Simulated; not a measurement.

Computed with an electronic-structure code (DFT PBE, scalar-relativistic, plane waves, PAW, unless a step's input says otherwise).

**1. The structure to begin with**

The structure is hexagonal, space group P6/mmm (No. 191). Conventional cell: a = 4.765 Å, b = 4.765 Å, c = 4.704 Å, α = 90.00°, β = 90.00°, γ = 120.00°. Be (site symmetry -6m2) is surrounded by 3 I at 2.75 Å and 3 Be at 2.75 Å. Al (site symmetry 6/mmm) has 2 I at 2.35 Å as nearest neighbours. Around I (site symmetry 6/mmm) lie 2 Al at 2.35 Å and 6 Be at 2.75 Å.

Coordinates:

```xyz
4
Lattice="4.7649 0.0000 0.0000 -2.3825 4.1265 0.0000 0.0000 0.0000 4.7039" Properties=species:S:1:pos:R:3 pbc="T T T"
Be    0.0000    2.7510    2.3519
Be    2.3825    1.3755    2.3519
Al    0.0000    0.0000    0.0000
I     0.0000    0.0000    2.3519
```

A structure generator made this guess: random cell by space group and Wyckoff sites (P6/mmm, No. 191). Its size is a rough estimate.

**2. Probe: one point on a coarse mesh**

The input, input.yaml:

```yaml
crystal:
  lattice:
    - [4.76492274, 0.0, 0.0]
    - [-2.38246137, 4.12654414, 0.0]
    - [0.0, 0.0, 4.70385049]
  atoms:
    - { symbol: Be, position: [0.33333333, 0.66666667, 0.5] }
    - { symbol: Be, position: [0.66666667, 0.33333333, 0.5] }
    - { symbol: Al, position: [0.0, 0.0, 0.0] }
    - { symbol: I, position: [0.0, 0.0, 0.5] }
basis:
  ecutwfc: 420
kpoints:
  mp_grid: { grid: [6, 6, 4] }
hamiltonian:
  xc: pbe
scf:
  occupations: { method: gaussian, width: 0.1 }
  lower_state_search: "off"
output:
  forces: true
  stress: true
  eigenvalues: true
```

Launch:

```
$ dft run input.yaml --threads 1 --pin off --max-ram 2048MiB --backend cpu --events-out ev --progress --plain --runs-dir out
```

Q: Estimate wall time and peak memory on 1 thread of Arm Neoverse N1, shared host.

About 4.2 s, with a peak of 0.35 GiB.
